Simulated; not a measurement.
# Li2InF3: what a guessed cell relaxes into, part 3 of 4

Aim: relax a trial structure of Li2InF3 and see where it ends.

DFT PBE, scalar-relativistic, plane waves, PAW. Earlier steps stand in the parts before.

## Step 5: Final relaxation

The end of the coarse run is made exact in the group found at a tolerance of 0.06 Å and reduced to its primitive cell.

input.yaml

```yaml
crystal:
  lattice:
    - [4.3820949363, 0.0, 0.0]
    - [-2.1910474681, 3.7950055366, 0.0]
    - [0.0, 0.0, 10.2703981815]
  atoms:
    - { symbol: Li, position: [0.0, 0.0, 0.3474046015] }
    - { symbol: Li, position: [0.0, 0.0, 0.6525953985] }
    - { symbol: In, position: [0.0, 0.0, 0.0] }
    - { symbol: F, position: [0.3333333333, 0.6666666667, 0.5], spin: 0.46 }
    - { symbol: F, position: [0.6666666667, 0.3333333333, 0.5], spin: 0.46 }
    - { symbol: F, position: [0.0, 0.0, 0.5], spin: 0.46 }
basis:
  ecutwfc: 420
kpoints:
  mp_grid: { grid: [12, 12, 4] }
hamiltonian:
  xc: pbe
scf:
  occupations: { method: gaussian, width: 0.1 }
output:
  forces: true
  stress: true
  eigenvalues: true
  populations: true
  write_density: true
  write_potential: true
  elf: true
  volumetric_format: npy
magnetization:
  spin_polarized: true
relax:
  adjacent_minimum: "off"
  f_tol: 0.01
  max_steps: 80
  cell: { stress_tol: 0.05 }
```

The run is started by

```
dft run input.yaml --threads 1 --pin off --max-ram 2048MiB --backend cpu --events-out ev --progress --plain --runs-dir out
```

What it wrote:

```text
Warning: RAYON_NUM_THREADS=1 ignored (pool sized by the plan → 1); use --threads N
Engine: dft, aarch64-unknown-linux-gnu
Pseudopotentials: kind: paw
Pseudopotential: Li, paw, valence charge 3, recommended cutoff 420 eV (normal), Li.paw
Pseudopotential: In, paw, valence charge 13, recommended cutoff 420 eV (normal), In.paw
Pseudopotential: F, paw, valence charge 7, recommended cutoff 420 eV (normal), F.paw
Functional definition: PBE
  parameter kappa = 0.804
  parameter beta = 0.06672455060314922
  exchange = pbe_x(kappa = kappa, mu = beta*pi^2/3)
  correlation = pbe_c(beta = beta)
Crystal: 6 atoms, lattice volume = 170.797 Å³
Basis set: ecut = 420 eV, 3353 PW (Γ), exchange–correlation on 60×60×144 points (8 copies of the dense FFT grid, shifted against one another)
Bands: 27, of which v1, the nominal top of the filled ones, is band 20 counted from 1 (19 counted from 0)
Symmetry: 24 space group operations
Space group: P6/mmm (ITA 191), of the structure as read, at distance tolerance 5.5e-5 Å
Magnetic group: BNS 191.233 (UNI 1463), of the structure as read, at distance tolerance 5.5e-5 Å
k-points: 57 of 576
Non-local potential: Li, projectors of the file, l = 0: 3, l = 1: 2, l = 2: 1
Non-local potential: In, projectors of the file, l = 0: 2, l = 1: 2, l = 2: 2, l = 3: 2
Non-local potential: F, projectors of the file, l = 0: 2, l = 1: 2, l = 2: 1
PAW form: soft (Blöchl's): semilocal exchange-correlation on the pseudo side does not see the compensation charge
PAW one-centre angular grid: Li, 110 points (default); XC on 64 Gauss nodes
PAW one-centre angular grid: In, 590 points (default); XC on 64 Gauss nodes
PAW one-centre angular grid: F, 110 points (default); XC on 64 Gauss nodes
Starting moments: Σ|m| = 1.38 μB on 3 of 6 sites
Initial wavefunctions: pseudopotential atomic-orbital guess
Functional: x = pbe(κ = 0.804, μ = 0.2195149727645171), c = pbe(β = 0.06672455060314922)
SCF iter   1: F=—  HF=-8433.134708 eV  |F-HF|=—  |Δ(HF+E_count)|=         —  Δρ=6.91e-2 (↑4.40e-2 ↓6.91e-2)  dr2=2.30e1  dr2_m=5.91e-1  M=1.445 μB ∫|m|=1.531 μB  β_m=0.30  ethr=3.10e-3  ⟨swp⟩=6.5  Hψ=15393  notcnv=0
preconditioner: auto → Kerker (q_TF=auto, 2.142 Å⁻¹)  [metal: Δε(μ)=0.003 eV  Ē_g=5.692 eV  σ=0.100 eV  W_gap=0.02  n_scr=36 (ndim 8)  ℏωp=12.7 eV  f_vac=0.117  D(μ)=9.99/eV (n_scr^D=94)]
spin=Collinear: Kerker preconditioning applied to the charge; magnetization (m = ρ↑ − ρ↓) channel mixes plain (no charge-response kernel on spin).
SCF iter   2: F=—  HF=-8431.542638 eV  |F-HF|=—  |Δ(HF+E_count)|=    1.59e0  Δρ=5.12e-2 (↑2.09e-2 ↓5.12e-2)  dr2=2.22e1  dr2_m=7.75e-1  M=0.000 μB ∫|m|=0.211 μB  β_m=0.30  ethr=3.10e-3  ⟨swp⟩=3.1  Hψ=6989  notcnv=0  defer=179
preconditioner: auto → Resta (q_TF=auto, 2.142 Å⁻¹)  ε∞=4.6  [insulator: Δε(μ)=0.420 eV  Ē_g=6.699 eV  σ=0.100 eV  W_gap=1.00  n_scr=36 (ndim 8)  ℏωp=12.7 eV  f_vac=0.121  D(μ)=0.00/eV (n_scr^D=0)  ε∞_Penn≈4.6]
spin=Collinear: Resta preconditioning applied to the charge; magnetization (m = ρ↑ − ρ↓) channel mixes plain (no charge-response kernel on spin).
SCF iter   3: F=—  HF=-8429.778302 eV  |F-HF|=—  |Δ(HF+E_count)|=    1.76e0  Δρ=2.38e-2 (↑1.49e-2 ↓2.38e-2)  dr2=2.72e0  dr2_m=2.18e-1  M=1.122 μB ∫|m|=1.186 μB  β_m=0.30  ethr=3.10e-3  ⟨swp⟩=2.6  Hψ=5828  notcnv=0  defer=217
SCF iter   4: F=—  HF=-8428.954783 eV  |F-HF|=—  |Δ(HF+E_count)|=   8.24e-1  Δρ=3.33e-2 (↑1.06e-2 ↓3.33e-2)  dr2=4.79e0  dr2_m=5.26e-1  M=1.770 μB ∫|m|=1.805 μB  β_m=1.00  ethr=3.10e-3  ⟨swp⟩=3.0  Hψ=6788  notcnv=0  defer=198
SCF iter   5: F=—  HF=-8428.757835 eV  |F-HF|=—  |Δ(HF+E_count)|=   1.97e-1  Δρ=1.27e-2 (↑8.76e-3 ↓1.27e-2)  dr2=4.01e-1  dr2_m=1.34e-1  M=1.225 μB ∫|m|=1.320 μB  β_m=0.30  ethr=3.10e-3  ⟨swp⟩=2.3  Hψ=5279  notcnv=0  defer=187
SCF iter   6: F=—  HF=-8428.747808 eV  |F-HF|=—  |Δ(HF+E_count)|=   1.00e-2  Δρ=1.25e-2 (↑4.52e-3 ↓1.25e-2)  dr2=3.61e-1  dr2_m=9.28e-2  M=1.160 μB ∫|m|=1.248 μB  β_m=0.30  ethr=1.00e-3  ⟨swp⟩=2.1  Hψ=4541  notcnv=0  defer=202
SCF iter   7: F=—  HF=-8428.745857 eV  |F-HF|=—  |Δ(HF+E_count)|=   1.95e-3  Δρ=6.79e-3 (↑2.81e-3 ↓6.79e-3)  dr2=8.65e-2  dr2_m=3.13e-2  M=1.219 μB ∫|m|=1.299 μB  β_m=1.00  ethr=9.03e-4  ⟨swp⟩=2.0  Hψ=3381  notcnv=0  defer=202
SCF iter   8: F=—  HF=-8428.767475 eV  |F-HF|=—  |Δ(HF+E_count)|=   2.16e-2  Δρ=1.79e-3 (↑1.79e-3 ↓1.49e-3)  dr2=3.54e-2  dr2_m=1.05e-3  M=1.243 μB ∫|m|=1.315 μB  β_m=0.30  ethr=2.16e-4  ⟨swp⟩=1.3  Hψ=4026  notcnv=0  defer=201
SCF iter   9: F=—  HF=-8428.778536 eV  |F-HF|=—  |Δ(HF+E_count)|=   1.11e-2  Δρ=6.69e-3 (↑1.08e-3 ↓6.69e-3)  dr2=1.60e-1  dr2_m=2.18e-2  M=1.393 μB ∫|m|=1.458 μB  β_m=1.00  ethr=8.84e-5  ⟨swp⟩=2.0  Hψ=3450  notcnv=0  defer=201
SCF iter  10: F=—  HF=-8428.769842 eV  |F-HF|=—  |Δ(HF+E_count)|=   8.69e-3  Δρ=2.13e-3 (↑2.13e-3 ↓6.87e-4)  dr2=3.25e-2  dr2_m=1.24e-3  M=1.339 μB ∫|m|=1.414 μB  β_m=0.30  ethr=8.84e-5  ⟨swp⟩=1.2  Hψ=3075  notcnv=0  defer=201
SCF iter  11: F=—  HF=-8428.771828 eV  |F-HF|=—  |Δ(HF+E_count)|=   1.99e-3  Δρ=2.71e-3 (↑1.55e-3 ↓2.71e-3)  dr2=6.90e-3  dr2_m=6.96e-3  M=1.274 μB ∫|m|=1.353 μB  β_m=0.30  ethr=8.13e-5  ⟨swp⟩=1.0  Hψ=3789  notcnv=0  defer=200
SCF iter  12: F=—  HF=-8428.773341 eV  |F-HF|=—  |Δ(HF+E_count)|=   1.51e-3  Δρ=1.11e-3 (↑1.11e-3 ↓5.19e-4)  dr2=1.89e-3  dr2_m=9.96e-4  M=1.307 μB ∫|m|=1.383 μB  β_m=0.30  ethr=1.73e-5  ⟨swp⟩=1.0  Hψ=3081  notcnv=0  defer=200
SCF iter  13: F=—  HF=-8428.774359 eV  |F-HF|=—  |Δ(HF+E_count)|=   1.02e-3  Δρ=1.64e-3 (↑7.58e-4 ↓1.64e-3)  dr2=4.74e-3  dr2_m=2.23e-3  M=1.279 μB ∫|m|=1.357 μB  β_m=0.30  ethr=4.74e-6  ⟨swp⟩=1.7  Hψ=2957  notcnv=0  defer=200
Mixer restart at iter 13: flushing history
spin-set hold released at iteration 13 (site moments contracting): the magnetisation degrees of freedom join the quasi-Newton model from the next iteration; the mixer history was flushed
SCF iter  14: F=—  HF=-8428.774959 eV  |F-HF|=—  |Δ(HF+E_count)|=   6.00e-4  Δρ=7.92e-4 (↑6.97e-4 ↓7.92e-4)  dr2=8.89e-3  dr2_m=6.73e-6  M=1.322 μB ∫|m|=1.397 μB  β_m=0.24  ethr=4.74e-6  ⟨swp⟩=2.1  Hψ=3491  notcnv=0  defer=200
SCF iter  15: F=—  HF=-8428.774672 eV  |F-HF|=—  |Δ(HF+E_count)|=   2.87e-4  Δρ=8.57e-4 (↑4.93e-4 ↓8.57e-4)  dr2=9.45e-4  dr2_m=7.09e-4  M=1.291 μB ∫|m|=1.367 μB  β_m=0.13  ethr=4.74e-6  ⟨swp⟩=1.3  Hψ=2912  notcnv=0  defer=200
SCF iter  16: F=—  HF=-8428.774781 eV  |F-HF|=—  |Δ(HF+E_count)|=   1.09e-4  Δρ=4.25e-4 (↑3.90e-4 ↓4.25e-4)  dr2=4.64e-5  dr2_m=2.56e-4  M=1.298 μB ∫|m|=1.374 μB  β_m=0.25  ethr=2.36e-6  ⟨swp⟩=1.0  Hψ=2877  notcnv=0  defer=200
SCF iter  17: F=—  HF=-8428.774976 eV  |F-HF|=—  |Δ(HF+E_count)|=   1.95e-4  Δρ=4.79e-5 (↑4.79e-5 ↓3.25e-5)  dr2=3.04e-6  dr2_m=2.27e-6  M=1.304 μB ∫|m|=1.379 μB  β_m=0.63  ethr=1.16e-7  ⟨swp⟩=2.0  Hψ=4925  notcnv=0  defer=200
SCF iter  18: F=—  HF=-8428.775079 eV  |F-HF|=—  |Δ(HF+E_count)|=   1.03e-4  Δρ=2.45e-5 (↑2.20e-5 ↓2.45e-5)  dr2=1.73e-6  dr2_m=6.63e-7  M=1.307 μB ∫|m|=1.382 μB  β_m=0.81  ethr=7.60e-9  ⟨swp⟩=2.0  Hψ=5079  notcnv=0  defer=200
SCF iter  19: F=—  HF=-8428.775089 eV  |F-HF|=—  |Δ(HF+E_count)|=   9.76e-6  Δρ=2.11e-5 (↑1.24e-5 ↓2.11e-5)  dr2=1.27e-6  dr2_m=3.55e-7  M=1.312 μB ∫|m|=1.387 μB  β_m=0.91  ethr=4.33e-9  ⟨swp⟩=2.2  Hψ=4573  notcnv=0  defer=200
SCF iter  20: F=—  HF=-8428.775094 eV  |F-HF|=—  |Δ(HF+E_count)|=   5.04e-6  Δρ=1.50e-5 (↑8.17e-6 ↓1.50e-5)  dr2=8.99e-7  dr2_m=1.62e-7  M=1.316 μB ∫|m|=1.391 μB  β_m=0.95  ethr=3.18e-9  ⟨swp⟩=2.2  Hψ=4282  notcnv=0  defer=200
SCF iter  21: F=—  HF=-8428.775097 eV  |F-HF|=—  |Δ(HF+E_count)|=   2.68e-6  Δρ=5.31e-6 (↑3.53e-6 ↓5.31e-6)  dr2=1.20e-7  dr2_m=1.85e-8  M=1.321 μB ∫|m|=1.396 μB  β_m=0.98  ethr=2.25e-9  ⟨swp⟩=2.4  Hψ=4413  notcnv=0  defer=200
iter 22 did not close the SCF: its close was put off until two iterations running show no level that it waits for move by more than its bar (scf_convergence_deferred on its scf_iter line)
SCF iter  22: F=-8428.775097 eV  HF=-8428.775097 eV  |F-HF|=4.16e-9  |Δ(HF+E_count)|=   4.28e-7  Δρ=2.07e-6 (↑1.50e-6 ↓2.07e-6)  dr2=3.43e-8  dr2_m=1.86e-9  M=1.323 μB ∫|m|=1.398 μB  β_m=0.99  ethr=2.50e-10  ⟨swp⟩=16.1  Hψ=23374  notcnv=0
iter 23 did not close the SCF: its close was put off until two iterations running show no level that it waits for move by more than its bar (scf_convergence_deferred on its scf_iter line)
SCF iter  23: F=-8428.775097 eV  HF=-8428.775097 eV  |F-HF|=8.13e-9  |Δ(HF+E_count)|=   5.89e-8  Δρ=1.51e-6 (↑5.82e-7 ↓1.51e-6)  dr2=1.05e-8  dr2_m=5.68e-10  M=1.324 μB ∫|m|=1.399 μB  β_m=0.97  ethr=8.58e-11  ⟨swp⟩=6.7  Hψ=17766  notcnv=0
SCF iter  24: F=-8428.775097 eV  HF=-8428.775097 eV  |F-HF|=5.15e-9  |Δ(HF+E_count)|=   1.26e-9  Δρ=1.03e-6 (↑2.12e-7 ↓1.03e-6)  dr2=5.94e-9  dr2_m=3.22e-10  M=1.324 μB ∫|m|=1.399 μB  ethr=2.62e-11  ⟨swp⟩=4.8  Hψ=14264  notcnv=0
SCF 1 converged in 24 iterations: F = -8428.775097 eV  dr2 = 5.94e-9
relax step   1: F+E_penalty+E_count = -8428.77509707 eV  Δ(F+E_penalty+E_count) = +0.000e0 eV  max|allowed force component| = 2.641e-2 eV/Å  Δτ_max = 0.0000 Å  P = +0.018 GPa  Ω = 170.797 Å³  (24 SCF iters, dr2 threshold 1.00e-7 eV, accepted)
[... 18 lines left out ...]
relax step   2: F+E_penalty+E_count = -8428.77562869 eV  Δ(F+E_penalty+E_count) = -5.316e-4 eV  max|allowed force component| = 1.457e-2 eV/Å  Δτ_max = 0.0024 Å  P = +0.017 GPa  Ω = 170.741 Å³  energy of the carried Pulay correction = +7.921e-5 eV  (10 SCF iters, dr2 threshold 1.08e-7 eV, accepted)
[... 19 lines left out ...]
relax step   3: F+E_penalty+E_count = -8428.77577563 eV  Δ(F+E_penalty+E_count) = -1.469e-4 eV  max|allowed force component| = 5.048e-3 eV/Å  Δτ_max = 0.0075 Å  P = +0.012 GPa  Ω = 170.962 Å³  energy of the carried Pulay correction = -2.290e-4 eV  (12 SCF iters, dr2 threshold 5.13e-8 eV, accepted)
[... 19 lines left out ...]
relax step   4: F+E_penalty+E_count = -8428.77626679 eV  Δ(F+E_penalty+E_count) = -4.912e-4 eV  max|allowed force component| = 4.769e-3 eV/Å  Δτ_max = 0.0000 Å  P = +0.017 GPa  Ω = 170.962 Å³  stress off target by 4.19e-2 GPa  SCF on the basis re-selected at this cell (its energy is not comparable with the rows above)  (15 SCF iters)
basis re-selected at this cell: Δ(F+E_penalty+E_count) = -4.912e-4 eV, ΔP = +0.005 GPa vs the last step (what re-selecting the basis moved, of the pressure what is left beyond the Pulay correction that the steps carried, after the strain that the cell walked since its last selection, with what the two solves' SCF thresholds leave and, on support functions, any second-order correction that the steps lacked; it is no measure of the basis error at this ecutwfc). This SCF's stress stands 4.19e-2 GPa from its target on what of the cell is left free (relax.cell.stress_tol is 5.00e-2 GPa) and its largest allowed force component is 4.77e-3 eV/Å (relax.f_tol is 1.00e-2 eV/Å): within both
SCF converged after 15 iterations
Magnetization: 1.3204 μB (20.6602 up, 19.3398 down)
Absolute magnetization: 1.3965 μB (∫|ρ↑−ρ↓|, with the PAW one-centre terms)
Spin contamination: 0.0298 ħ² per cell (⟨S²⟩ above its minimum at these occupations)
Per-site moments (μB) at R_I (Å): [(-0.00048656811628318474, 0.6474371504063333), (-0.00048656811628316197, 0.6474371504063339), (0.02281646390192673, 1.4873908871471495), (0.5620303900038948, 1.0400719334083242), (0.5620303900038949, 1.0400719334083242), (0.14190823953210177, 0.6474371504063333)]
Free energy (F): -8428.776267 eV
Harris-Foulkes:  -8428.776267 eV  (|F-HF|=0.00e0)
Internal energy: -8428.754930 eV  (E = F + TS)
E sigma→0 (E₀):  -8428.765599 eV
Entropy (-TS):   -0.021337 eV (-3.556 meV/atom)
Fermi energy:    -0.034435 eV
--- Per-component energies (eV) ---
  E_band       = -493.721977
  E_kinetic    = 893.317564
  E_local      = -5420.472760  (includes V_loc(G=0)·N_el)
  E_nonlocal   = 521.165168
  E_hartree    = 2228.568220
  E_xc         = -471.946939
  E_vxc        = -427.395618  (∫ρ·V_xc dr)
  E_paw        = -4792.200353  (= ΣΔE_a)
  E_vpaw       = -517.478760  (= ΣTr[D̂ρ^β])
  E_aug_tail   = 0.006147  (compensation charges beyond the density's cutoff)
  E_ewald      = -1387.191977
  E_smearing   = -0.021337  (= −TS)
  E_closure    = 0.000000  (closes the sum)
  Σ components = -8428.776267   (vs F -8428.776267, Δ=0.00e0)
--- Forces (eV/Å), atoms counted from 1 ---
  atom   1  Li     0.00000000     0.00000000     0.00476867
  atom   2  Li     0.00000000     0.00000000    -0.00476867
  atom   3  In     0.00000000    -0.00000000     0.00000000
  atom   4  F      0.00000000     0.00000000    -0.00000000
  atom   5  F     -0.00000000    -0.00000000     0.00000000
  atom   6  F     -0.00000000    -0.00000000     0.00000000
  max |Σ_I F_I| component: 1.16e-18 eV/Å
--- Stress (GPa, compression-positive) ---
        0.004710       0.000000      -0.000000
       -0.000000       0.004710      -0.000000
       -0.000000      -0.000000       0.041891
  P = ⅓ Tr σ = 0.0171 GPa (0.171 kbar)
--- Band table (eV; the first three rows and the last of 114) ---
  k-point 0 ↑: bands = ["-45.0766", "-45.0669", "-21.3641", "-20.4179", "-20.2738", "-15.0411", "-15.0008", "-15.0008", "-14.9619", "-14.9619", "-5.5900", "-3.3429", "-2.8075", "-2.8075", "-2.7303", "-2.7303", "-2.0536", "-1.3908", "-0.5447", "-0.5447", "-0.5215", "2.4040", "4.0050", "4.0050", "5.1742", "6.6225", "8.1178"]
[... 3 lines left out ...]
--- Relaxed structure (3 steps of the walk, 3 accepted, 1 SCFs on fresh bases) ---
  F+E_penalty+E_count = -8428.77626679 eV   max|allowed force component| = 4.769e-3 eV/Å   (the final SCF, on the basis selected at the relaxed cell)
  cell:  # Å, volume = 170.9620 Å³
    - [4.367169532580878, -2.8769188626415284e-11, -3.2513812632684526e-33]
    - [-2.183584766265524, 3.7820797578628373, -4.000378063709253e-33]
    - [-7.620323315588955e-33, -1.524064663117791e-32, 10.350681394198707]
  atoms:
    - { symbol: Li, position: [-2.1661923007698456e-34, -1.6334856296583795e-34, 0.3483631611030607] }
    - { symbol: Li, position: [3.01345277100705e-35, 1.030840445892817e-34, 0.6516368388969395] }
    - { symbol: In, position: [-6.530054523280698e-35, 1.110135864755504e-35, -3.518857962224129e-20] }
    - { symbol: F, position: [0.3333333333333333, 0.6666666666666667, 0.5] }
    - { symbol: F, position: [0.6666666666666665, 0.33333333333333326, 0.5] }
    - { symbol: F, position: [-4.197280808853078e-35, 2.0616808917491372e-35, 0.5] }
--- Löwdin populations: 6 sites ---
  site symbol       q [e]    m [muB]
     0     Li      2.1885    -0.0075
     1     Li      2.1885    -0.0075
     2     In     13.1350     0.0624
     3      F      7.3425     0.5621
     4      F      7.3425     0.5621
     5      F      7.6842     0.1624
  spilling = 0.002969 (of n_electrons = 40.000000)
```

Run time: 4 min. Hardware: 1 thread of Arm Neoverse V1, shared host; peak memory 0.68 GiB.

Relaxation path:

| step | E - E(step 1) (eV/cell) | largest force component (eV/Å) | pressure (GPa) | volume (Å³) |
| --- | --- | --- | --- | --- |
| 1 | 0.0000 | 0.0264 | 0.02 | 170.80 |
| 2 | -0.0005 | 0.0146 | 0.02 | 170.74 |
| 3 | -0.0007 | 0.0050 | 0.01 | 170.96 |
| 4 | -0.0012 | 0.0048 | 0.02 | 170.96 |

Step 1 is the start. Step 4 repeats the geometry before it on a plane-wave basis chosen anew for that cell, so its energy need not be comparable with the rows above.

|  | before | after | change |
| --- | --- | --- | --- |
| a (Å) | 4.382 | 4.367 | -0.3 % |
| b (Å) | 4.382 | 4.367 | -0.3 % |
| c (Å) | 10.270 | 10.351 | +0.8 % |
| volume (Å³/atom) | 28.47 | 28.49 | +0.1 % |
| shortest distance (Å) | 1.567 | 1.570 | +0.1 % |
| space group (0.01 Å) | P6/mmm | P6/mmm | same |

The run keeps the 24 symmetry operations of the start, so it could not have lowered the symmetry.

Per atom:

| atom | moment in the atom's sphere (μB) | Löwdin electrons |
| --- | --- | --- |
| Li1 | 0.00 | 2.19 |
| Li2 | 0.00 | 2.19 |
| In3 | 0.02 | 13.13 |
| F4 | 0.56 | 7.34 |
| F5 | 0.56 | 7.34 |
| F6 | 0.14 | 7.68 |

Density in a lattice plane of the grid's cell (edges 4.37 and 10.35 Å, at 0.000 of the third edge), which holds Li and In and F.

Values in e/Å³, 12 rows by 6 columns:
```
 1.03  0.31  0.06  0.02  0.06  0.31
 0.05  0.04  0.02  0.01  0.02  0.04
 0.02  0.01  0.00  0.00  0.00  0.01
 7.49  0.10  0.01  0.00  0.01  0.10
 0.79  0.17  0.03  0.04  0.03  0.17
14.09  1.12  0.06  0.11  0.06  1.12
 0.79  0.17  0.03  0.04  0.03  0.17
 7.49  0.10  0.01  0.00  0.01  0.10
 0.02  0.01  0.00  0.00  0.00  0.01
 0.05  0.04  0.02  0.01  0.02  0.04
 1.03  0.31  0.06  0.02  0.06  0.31
12.91  2.00  0.11  0.03  0.11  2.00
```
Columns run along the first of these edges and rows up along the second, over one cell in 6 and 12 even steps from the bottom left corner. Atoms in the plane (fractional): Li at (1.00, 0.35), Li at (0.00, 0.65), In at (1.00, 1.00), F at (1.00, 0.50).

ELF in the same plane.

Ten even steps from '0' (0.00) to '9' (0.99):
```
1233212332
3233212332
4443111344
3321000123
0000000000
8500000005
9800000008
1100000001
8840000048
4750000057
8840000048
1100000001
9800000008
8500000005
0000000000
3321000123
4443111344
3233212332
1233212332
0033212330
```
Columns run along the first of these edges and rows up along the second, over one cell in 10 and 20 even steps from the bottom left corner. Atoms in the plane (fractional): Li at (1.00, 0.35), Li at (0.00, 0.65), In at (1.00, 1.00), F at (1.00, 0.50).

Both are smooth fields of the valence electrons: close to the nuclei they are not physical.

Spin density (up less down) in a lattice plane of the grid's cell (edges 4.37 and 10.35 Å, at 0.000 of the third edge), which holds Li and In and F.

Ten even steps from '0' (0.00 e/Å³) to '9' (0.40 e/Å³):
```
0000000000
0000000000
0000000000
0000000000
0000000000
0000000000
0000000000
0000000000
0000000000
9500000005
0000000000
0000000000
0000000000
0000000000
0000000000
0000000000
0000000000
0000000000
0000000000
0000000000
```
Columns run along the first of these edges and rows up along the second, over one cell in 10 and 20 even steps from the bottom left corner. Atoms in the plane (fractional): Li at (1.00, 0.35), Li at (0.00, 0.65), In at (1.00, 1.00), F at (1.00, 0.50).

Outside the cores ELF peaks at 0.84 in the shell around F, 0.6 Å from F; 0.82 beside F, off the lines to its neighbours, 0.7 Å from F; 0.48 between the atoms, 1.8 Å from In.

[end of part 3 of 4]
